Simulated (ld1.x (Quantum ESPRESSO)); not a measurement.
**Pseudopotential generation for tin: ultrasoft, PBE**

Task: generate the file, and judge it by its errors in other configurations, its logarithmic derivatives, its ghosts and its cutoff.

Program: ld1.x (Quantum ESPRESSO) 7.5. Reference atom: PBE, scalar-relativistic, spherical and spin-unpolarised. All values are calculated.

## 1. Settings

The settings as typed:

```json
{"element": "tin (Sn, Z = 50)", "type": "ultrasoft", "frozen core": "[Kr]", "valence charge": "14", "reference configuration": "4d10 5s2 5p2", "partial waves": "5s (bound): rcut 1.50, rcutus 1.85 bohr; 5s channel at 1.35 Ry: rcut 1.50, rcutus 1.85 bohr; 5p (bound): rcut 2.60, rcutus 2.80 bohr; 5p channel at 1.8 Ry: rcut 2.60, rcutus 2.80 bohr; 4d (bound): rcut 0.80, rcutus 1.10 bohr; 4d channel at -1.1 Ry: rcut 0.80, rcutus 1.10 bohr", "local potential": "all-electron potential smoothed inside 1.70 bohr (lloc = -1)", "core correction": "not asked for", "augmentation charge": "built from norm-conserving waves at rcut, not smoothed further"}
```

The outer shells as boxes (Hund's rule for the drawing; the calculation is spin-unpolarised):

```
[Kr] core
4d [↑↓][↑↓][↑↓][↑↓][↑↓]
5s [↑↓]
5p [↑ ][↑ ][  ]
```

The nodes and maxima of the atom's own shells, from an earlier all-electron run, set the scale for the radii.

All-electron outer shells of the reference configuration (PBE, scalar-relativistic, ld1.x):

| shell | level (eV) | outermost node (bohr) | outermost maximum (bohr) |
| --- | --- | --- | --- |
| 4s | -133.93 | 0.40 | 0.74 |
| 4p | -89.70 | 0.41 | 0.79 |
| 4d | -25.84 | 0.39 | 0.88 |
| 5s | -10.55 | 0.98 | 2.01 |
| 5p | -3.69 | 1.09 | 2.55 |

## 2. Generation

The input, Sn.in:

```
 &input
   title='Sn', zed=50., rel=1, dft='PBE', iswitch=3,
   config='[Kr] 4d10 5s2 5p2',
   nld=3, rlderiv=3.05, eminld=-4.0, emaxld=5.0, deld=0.02
 /
 &inputp
   pseudotype=3, tm=.true., lloc=-1, rcloc=1.70,
   nlcc=.false.,
   file_pseudopw='Sn.UPF', file_wfcaegen='ae.wfc', file_wfcncgen='nc.wfc', file_beta='beta', file_chi='chi', file_wfcusgen='us.wfc'
 /
6
5S  1  0   2.00   0.00  1.50  1.85  0.0
5S  1  0   0.00   1.35  1.50  1.85  0.0
5P  2  1   2.00   0.00  2.60  2.80  0.0
5P  2  1   0.00   1.80  2.60  2.80  0.0
4D  3  2  10.00   0.00  0.80  1.10  0.0
4D  3  2   0.00  -1.10  0.80  1.10  0.0
 &test
   configts(1)='4d10 5s2 5p2'
 /
```

The run is started by

```
ld1.x < Sn.in > Sn.out
```

What the program wrote to Sn.out (without the banner and most projector matrices):

```text
     Program LD1 v.7.5
     --------------------------- All-electron run ----------------------------

     Sn
     scalar relativistic calculation

     atomic number is 50.00
     dft =PBE   lsd =0 sic =0 latt =0  beta=0.20 tr2=1.0E-14
     Exchange-correlation= PBE
                           (   1   4   3   4   0   0   0)
     mesh =1243 r(mesh) = 100.78374 a.u. xmin = -7.00 dx = 0.01250
     1 Ry =  13.60569312 eV, c = 137.03599908

     n l     nl                  e(Ry)          e(Ha)          e(eV)
     1 0     1S 1( 2.00)     -2132.5094     -1066.2547    -29014.2686
     2 0     2S 1( 2.00)      -321.9321      -160.9660     -4380.1088
     2 1     2P 1( 6.00)      -288.9932      -144.4966     -3931.9523
     3 0     3S 1( 2.00)       -62.1247       -31.0624      -845.2497
     3 1     3P 1( 6.00)       -51.3616       -25.6808      -698.8107
     4 0     4S 1( 2.00)        -9.8437        -4.9218      -133.9301
     4 1     4P 1( 6.00)        -6.5928        -3.2964       -89.7001
     3 2     3D 1(10.00)       -34.7961       -17.3980      -473.4246
     4 2     4D 1(10.00)        -1.8991        -0.9496       -25.8391
     5 0     5S 1( 2.00)        -0.7753        -0.3877       -10.5488
     5 1     5P 1( 2.00)        -0.2715        -0.1358        -3.6941

     final scf error:  8.2E-15 reached in  31 iterations

     Etot =  -12354.410875 Ry,   -6177.205437 Ha, -168090.323077 eV

     Ekin =   12899.149735 Ry,    6449.574868 Ha,  175501.872843 eV
     Encl =  -29875.374000 Ry,  -14937.687000 Ha, -406475.170578 eV
     Eh   =    4951.344976 Ry,    2475.672488 Ha,   67366.480290 eV
     Exc  =    -329.531586 Ry,    -164.765793 Ha,   -4483.505633 eV

     normalization and overlap integrals

     s(1S/1S) =  1.000000  <r> =   0.0291  <r2> =    0.0011  r(max) =   0.0188
     s(2S/2S) =  1.000000  <r> =   0.1255  <r2> =    0.0186  r(max) =   0.1054
     s(2P/2P) =  1.000000  <r> =   0.1096  <r2> =    0.0147  r(max) =   0.0853
     s(3S/3S) =  1.000000  <r> =   0.3393  <r2> =    0.1317  r(max) =   0.3090
     s(3P/3P) =  1.000000  <r> =   0.3377  <r2> =    0.1323  r(max) =   0.3013
     s(4S/4S) =  1.000000  <r> =   0.8186  <r2> =    0.7582  r(max) =   0.7412
     s(4P/4P) =  1.000000  <r> =   0.8859  <r2> =    0.8969  r(max) =   0.7890
     s(3D/3D) =  1.000000  <r> =   0.3146  <r2> =    0.1175  r(max) =   0.2498
     s(4D/4D) =  1.000000  <r> =   1.0991  <r2> =    1.4383  r(max) =   0.8829
     s(5S/5S) =  1.000000  <r> =   2.3966  <r2> =    6.5684  r(max) =   2.0147
     s(5P/5P) =  1.000000  <r> =   3.2510  <r2> =   12.4120  r(max) =   2.5548

     ------------------------ End of All-electron run ------------------------

     --------------------- Generating US pseudopotential ---------------------

      Generating local potential from pseudized AE potential:
      Matching radius rcloc =   1.7000

      Local pseudo, rcloc= 1.713 Estimated cut-off energy=     8.53 Ry

      Wfc   5S  rcut= 1.511  Using Troullier-Martins method
      Wfc-us  5S rcutus= 1.846  Estimated cut-off energy=    12.55 Ry

      Wfc   5S  rcut= 1.511  Using Troullier-Martins method
      Wfc-us  5S rcutus= 1.846  Estimated cut-off energy=    15.55 Ry

      Wfc   5P  rcut= 2.619  Using Troullier-Martins method
      Wfc-us  5P rcutus= 2.823  Estimated cut-off energy=     9.55 Ry
     Message from routine find_coeff:
     giving up minimization, the error is still 0.2275E+03

      Wfc   5P  rcut= 2.619  Using Troullier-Martins method
      Wfc-us  5P rcutus= 2.823  Estimated cut-off energy=    17.18 Ry

      Wfc   4D  rcut= 0.809  Using Troullier-Martins method
      Wfc-us  4D rcutus= 1.092  Estimated cut-off energy=    95.61 Ry

      Wfc   4D  rcut= 0.809  Using Troullier-Martins method
      Wfc-us  4D rcutus= 1.092  Estimated cut-off energy=    97.70 Ry

     ------------------- End of pseudopotential generation -------------------

     [... the all-electron block is printed once more ...]


     Computing logarithmic derivative in   3.06255
     Computing logarithmic derivative in   3.06255
     Computing the partial wave expansion
     R is outside the sphere for l=    0 j= 0.00
     R is outside the sphere for l=    0 j= 0.00
     R is outside the sphere for l=    1 j= 0.00
     R is outside the sphere for l=    1 j= 0.00
     R is outside the sphere for l=    2 j= 0.00
     R is outside the sphere for l=    2 j= 0.00

     ---------------------- Testing the pseudopotential ----------------------

     Sn
     scalar relativistic calculation

     atomic number is 50.00   valence charge is 14.00
     dft =PBE   lsd =0 sic =0 latt =0  beta=0.20 tr2=1.0E-14
     mesh =1243 r(mesh) = 100.78374 xmin = -7.00 dx = 0.01250

     n l     nl             e AE (Ry)        e PS (Ry)    De AE-PS (Ry)
     3 2     4D   1(10.00)       -1.89914       -1.89914        0.00000
     1 0     5S   1( 2.00)       -0.77532       -0.77533        0.00000
     2 1     5P   1( 2.00)       -0.27151       -0.27151        0.00000

     eps = 5.7E-15  iter =  5

     Etot =  -12354.410875 Ry,   -6177.205437 Ha, -168090.323077 eV
     Etotps =  -136.005470 Ry,     -68.002735 Ha,   -1850.448694 eV

     Ekin =     105.345183 Ry,      52.672591 Ha,    1433.294226 eV
     Encl =    -304.398141 Ry,    -152.199070 Ha,   -4141.547687 eV
     Ehrt =     119.798582 Ry,      59.899291 Ha,    1629.942746 eV
     Ecxc =     -16.262271 Ry,      -8.131135 Ha,    -221.259465 eV
     Epseu=     -40.488824 Ry,     -20.244412 Ha,    -550.878513 eV

     ---------------------- End of pseudopotential test ----------------------
```

Run time: 1.4 s. Hardware: 1 thread of Neoverse-V2, shared host. (Generation and the later configuration tests together.)

All-electron and pseudo partial waves u(r) = r·R(r), from the program's wave files:

```csv
r (bohr),5s AE,5s PS
0.140,-0.0153,0.0136
0.280,0.2145,0.0322
0.420,-0.0736,0.0601
0.560,-0.3142,0.1004
0.700,-0.3374,0.1544
0.840,-0.2044,0.2216
0.980,-0.0062,0.2996
1.120,0.1960,0.3844
1.260,0.3715,0.4705
1.400,0.5100,0.5521
1.540,0.6105,0.6233
1.680,0.6772,0.6791
1.820,0.7157,0.7157
1.960,0.7316,0.7316
2.100,0.7300,0.7300
2.240,0.7151,0.7151
2.380,0.6907,0.6907
2.520,0.6595,0.6595
2.660,0.6239,0.6239
2.800,0.5856,0.5856
2.940,0.5461,0.5461
3.080,0.5064,0.5064
3.220,0.4675,0.4675
3.360,0.4297,0.4297
3.500,0.3936,0.3936
3.640,0.3594,0.3594
```

## 3. Transferability test

The input, Sn.test.in:

```
 &input
   title='Sn', zed=50., rel=1, dft='PBE', iswitch=2,
   config='[Kr] 4d10 5s2 5p2'
 /
 &test
   file_pseudo='Sn.UPF', nconf=8,
   configts(1)='4d10 5s2 5p2',
   configts(2)='4d10 5s2 5p1',
   configts(3)='4d10 5s2 5p0',
   configts(4)='4d10 5s1 5p0',
   configts(5)='4d10 5s2 5p2.3',
   configts(6)='4d9 5s2 5p3',
   configts(7)='4d9 5s2 5p2',
   configts(8)='4d10 5s1 5p3'
 /
```

The run is started by

```
ld1.x < Sn.test.in > Sn.test.out
```

Sn.test.out, the pseudopotential blocks:

```text
     ---------------------- Testing the pseudopotential ----------------------

     Sn
     scalar relativistic calculation

     atomic number is 50.00   valence charge is 14.00
     dft =PBE   lsd =0 sic =0 latt =0  beta=0.20 tr2=1.0E-14
     mesh =1243 r(mesh) = 100.78374 xmin = -7.00 dx = 0.01250

     n l     nl             e AE (Ry)        e PS (Ry)    De AE-PS (Ry)
     3 2     4D   1(10.00)       -1.89914       -1.89914        0.00000
     1 0     5S   1( 2.00)       -0.77532       -0.77533        0.00000
     2 1     5P   1( 2.00)       -0.27151       -0.27151        0.00000

     eps = 5.7E-15  iter =  5

     Etot =  -12354.410875 Ry,   -6177.205437 Ha, -168090.323077 eV
     Etotps =  -136.005470 Ry,     -68.002735 Ha,   -1850.448694 eV

     Ekin =     105.345183 Ry,      52.672591 Ha,    1433.294226 eV
     Encl =    -304.398141 Ry,    -152.199070 Ha,   -4141.547687 eV
     Ehrt =     119.798582 Ry,      59.899291 Ha,    1629.942746 eV
     Ecxc =     -16.262271 Ry,      -8.131135 Ha,    -221.259465 eV
     Epseu=     -40.488824 Ry,     -20.244412 Ha,    -550.878513 eV

     ---------------------- End of pseudopotential test ----------------------

     ---------------------- Testing the pseudopotential ----------------------

     Sn
     [...]
     n l     nl             e AE (Ry)        e PS (Ry)    De AE-PS (Ry)
     3 2     4D   1(10.00)       -2.48469       -2.48923        0.00455
     1 0     5S   1( 2.00)       -1.30909       -1.31334        0.00425
     2 1     5P   1( 1.00)       -0.75374       -0.75585        0.00211

     eps = 5.7E-15  iter = 15

     Etot =  -12353.905608 Ry,   -6176.952804 Ha, -168083.448573 eV
     Etotps =  -135.498568 Ry,     -67.749284 Ha,   -1843.551938 eV
     dEtot_ae =       0.505267 Ry
     dEtot_ps =       0.506902 Ry,   Delta E=      -0.001636 Ry

     [...]
     ---------------------- End of pseudopotential test ----------------------

     ---------------------- Testing the pseudopotential ----------------------

     Sn
     [...]
     n l     nl             e AE (Ry)        e PS (Ry)    De AE-PS (Ry)
     3 2     4D   1(10.00)       -3.17575       -3.16728       -0.00847  !
     1 0     5S   1( 2.00)       -1.91763       -1.91648       -0.00115
     2 1     5P   1( 0.00)       -1.30765       -1.29916       -0.00849  !

     eps = 3.5E-15  iter = 10

     Etot =  -12352.880119 Ry,   -6176.440059 Ha, -168069.496083 eV
     Etotps =  -134.474395 Ry,     -67.237197 Ha,   -1829.617348 eV
     dEtot_ae =       1.530756 Ry
     dEtot_ps =       1.531076 Ry,   Delta E=      -0.000320 Ry

     [...]
     ---------------------- End of pseudopotential test ----------------------

     ---------------------- Testing the pseudopotential ----------------------

     Sn
     [...]
     n l     nl             e AE (Ry)        e PS (Ry)    De AE-PS (Ry)
     3 2     4D   1(10.00)       -4.04706       -4.03616       -0.01091  !
     1 0     5S   1( 1.00)       -2.64311       -2.63776       -0.00535  !
     2 1     5P   1( 0.00)       -1.96962       -1.94062       -0.02900  !

     eps = 3.1E-15  iter = 10

     Etot =  -12350.603760 Ry,   -6175.301880 Ha, -168038.524645 eV
     Etotps =  -132.200521 Ry,     -66.100260 Ha,   -1798.679715 eV
     dEtot_ae =       3.807115 Ry
     dEtot_ps =       3.804950 Ry,   Delta E=       0.002165 Ry

     [...]
     ---------------------- End of pseudopotential test ----------------------

     ---------------------- Testing the pseudopotential ----------------------

     Sn
     [...]
     n l     nl             e AE (Ry)        e PS (Ry)    De AE-PS (Ry)
     3 2     4D   1(10.00)       -1.75141       -1.74937       -0.00204
     1 0     5S   1( 2.00)       -0.63645       -0.63517       -0.00128
     2 1     5P   1( 2.30)       -0.14657       -0.14567       -0.00090

     eps = 6.2E-15  iter = 10

     Etot =  -12354.473285 Ry,   -6177.236643 Ha, -168091.172217 eV
     Etotps =  -136.067768 Ry,     -68.033884 Ha,   -1851.296295 eV
     dEtot_ae =      -0.062411 Ry
     dEtot_ps =      -0.062298 Ry,   Delta E=      -0.000113 Ry

     [...]
     ---------------------- End of pseudopotential test ----------------------

     ---------------------- Testing the pseudopotential ----------------------

     Sn
     [...]
     n l     nl             e AE (Ry)        e PS (Ry)    De AE-PS (Ry)
     3 2     4D   1( 9.00)       -2.32176       -2.38087        0.05911  !
     1 0     5S   1( 2.00)       -0.91758       -0.93699        0.01941  !
     2 1     5P   1( 3.00)       -0.35217       -0.35785        0.00568  !

     eps = 5.4E-15  iter = 14

     Etot =  -12352.612679 Ry,   -6176.306339 Ha, -168065.857372 eV
     Etotps =  -134.183054 Ry,     -67.091527 Ha,   -1825.653451 eV
     dEtot_ae =       1.798196 Ry
     dEtot_ps =       1.822417 Ry,   Delta E=      -0.024221 Ry

     [...]
     ---------------------- End of pseudopotential test ----------------------

     ---------------------- Testing the pseudopotential ----------------------

     Sn
     [...]
     n l     nl             e AE (Ry)        e PS (Ry)    De AE-PS (Ry)
     3 2     4D   1( 9.00)       -2.93573       -3.00000        0.06427  !
     1 0     5S   1( 2.00)       -1.48133       -1.50608        0.02476  !
     2 1     5P   1( 2.00)       -0.87023       -0.87475        0.00451

     eps = 9.1E-15  iter = 11

     Etot =  -12352.008099 Ry,   -6176.004049 Ha, -168057.631642 eV
     Etotps =  -133.572444 Ry,     -66.786222 Ha,   -1817.345681 eV
     dEtot_ae =       2.402776 Ry
     dEtot_ps =       2.433027 Ry,   Delta E=      -0.030250 Ry

     [...]
     ---------------------- End of pseudopotential test ----------------------

     ---------------------- Testing the pseudopotential ----------------------

     Sn
     [...]
     n l     nl             e AE (Ry)        e PS (Ry)    De AE-PS (Ry)
     3 2     4D   1(10.00)       -2.00782       -2.01893        0.01110  !
     1 0     5S   1( 1.00)       -0.83895       -0.84206        0.00312
     2 1     5P   1( 3.00)       -0.31727       -0.31919        0.00192

     eps = 5.0E-15  iter = 14

     Etot =  -12353.897991 Ry,   -6176.948995 Ha, -168083.344936 eV
     Etotps =  -135.491981 Ry,     -67.745991 Ha,   -1843.462321 eV
     dEtot_ae =       0.512884 Ry
     dEtot_ps =       0.513489 Ry,   Delta E=      -0.000605 Ry

     [...]
     ---------------------- End of pseudopotential test ----------------------
```

Excitation and ionisation energies from 4d10 5s2 5p2, with the error of the potential.

```tsv
valence configuration	charge	ΔE all-electron (eV)	error AE − PS (meV)
4d10 5s2 5p1	+1	6.875	-22
4d10 5s2 5p0	+2	20.827	-4.4
4d10 5s1 5p0	+3	51.798	+29
4d10 5s2 5p2.3	-0.3	-0.849	-1.5
4d9 5s2 5p3	0	24.466	-330
4d9 5s2 5p2	+1	32.691	-412
4d10 5s1 5p3	0	6.978	-8.2
```

## 4. Logarithmic derivatives

Taken from the files of the generation run. The phase is arctan(r·u′/u) with u = r·R, unwrapped, with energies in Ry. A pole is an energy at which the radial function vanishes at the test radius. The pseudo phase is shifted by a multiple of π to meet the all-electron one at the reference energy. Levels narrower than the energy grid can be missing from the poles. Left out: p, where the overlap operator is not positive , so their phases aren't trusted. The last column is the largest difference on the grid between −1 and +1 Ry.

```tsv
channel	radius (bohr)	reference (Ry)	poles AE	poles PS	window around the reference with phases within 0.05 rad (Ry)	largest difference near zero (rad)
s	3.06	-0.78	-0.14	-2.13, -0.14	above -2.1	0.000
d	3.06	-1.90	-1.88, 2.64	-1.88, 2.64	the whole range	0.001
```

Phases (rad) along the scan:

```csv
E (Ry),d AE,d PS,s AE,s PS
-4.00,1.406,1.406,1.386,4.527
-3.52,1.395,1.395,1.369,4.510
-3.04,1.380,1.380,1.345,4.487
-2.56,1.358,1.358,1.311,4.452
-2.08,1.296,1.296,1.251,1.254
-1.60,-1.787,-1.787,1.115,1.115
-1.12,-1.843,-1.843,0.450,0.450
-0.64,-1.911,-1.911,-1.268,-1.268
-0.16,-2.032,-2.032,-1.564,-1.564
0.32,-2.344,-2.344,-1.676,-1.676
0.80,-3.405,-3.406,-1.765,-1.765
1.28,-4.285,-4.285,-1.878,-1.878
1.76,-4.540,-4.541,-2.103,-2.103
2.24,-4.653,-4.653,-2.833,-2.834
2.72,-4.723,-4.723,-4.012,-4.014
3.20,-4.780,-4.780,-4.392,-4.393
3.68,-4.838,-4.838,-4.532,-4.533
4.16,-4.917,-4.917,-4.605,-4.606
4.64,-5.061,-5.061,-4.652,-4.654
```

## 5. Plane-wave convergence, by spherical Bessel functions

A separate test, outside the generator: the pseudo-atom's Hamiltonian at the reference potential is diagonalised in spherical Bessel functions j_l(qr) that vanish at 20 bohr, with q² up to the cutoff.

No cutoffs are read. The overlap operator is not positive in p (lowest eigenvalue -0.267), so the test is not defined there. Ghost test: ghost state, bound below the all-electron valence or empty levels of the same l: s at -26.7 eV (p not tested).

## 6. Outcome

| quantity | value |
| --- | --- |
| cutoffs | not determined |
| bound ghosts | s at -26.67 eV |
| largest test error (AE − PS) | -412 meV, for 4d9 5s2 5p2 |
| largest phase difference near zero energy, channels read | 0.001 rad |
| lowest eigenvalue of the overlap (Bessel basis) | -0.267 (p) |

**Reading.** It has a bound ghost (s), a state that the atom doesn't have, and that rules the file out. The overlap operator is not positive definite in p, so a plane-wave run would break down once the basis is large enough. By total energies transferability is poor: the largest error is 412 meV on 32.7 eV, for 4d9 5s2 5p2. No cutoffs are read. Near zero energy the phases of the channels with partial waves that could be evaluated agree within 0.001 rad. The pseudo curves have a pole with no partner nearby in the atom's: s at -2.13 Ry. All of this concerns the isolated atom, not yet a solid.
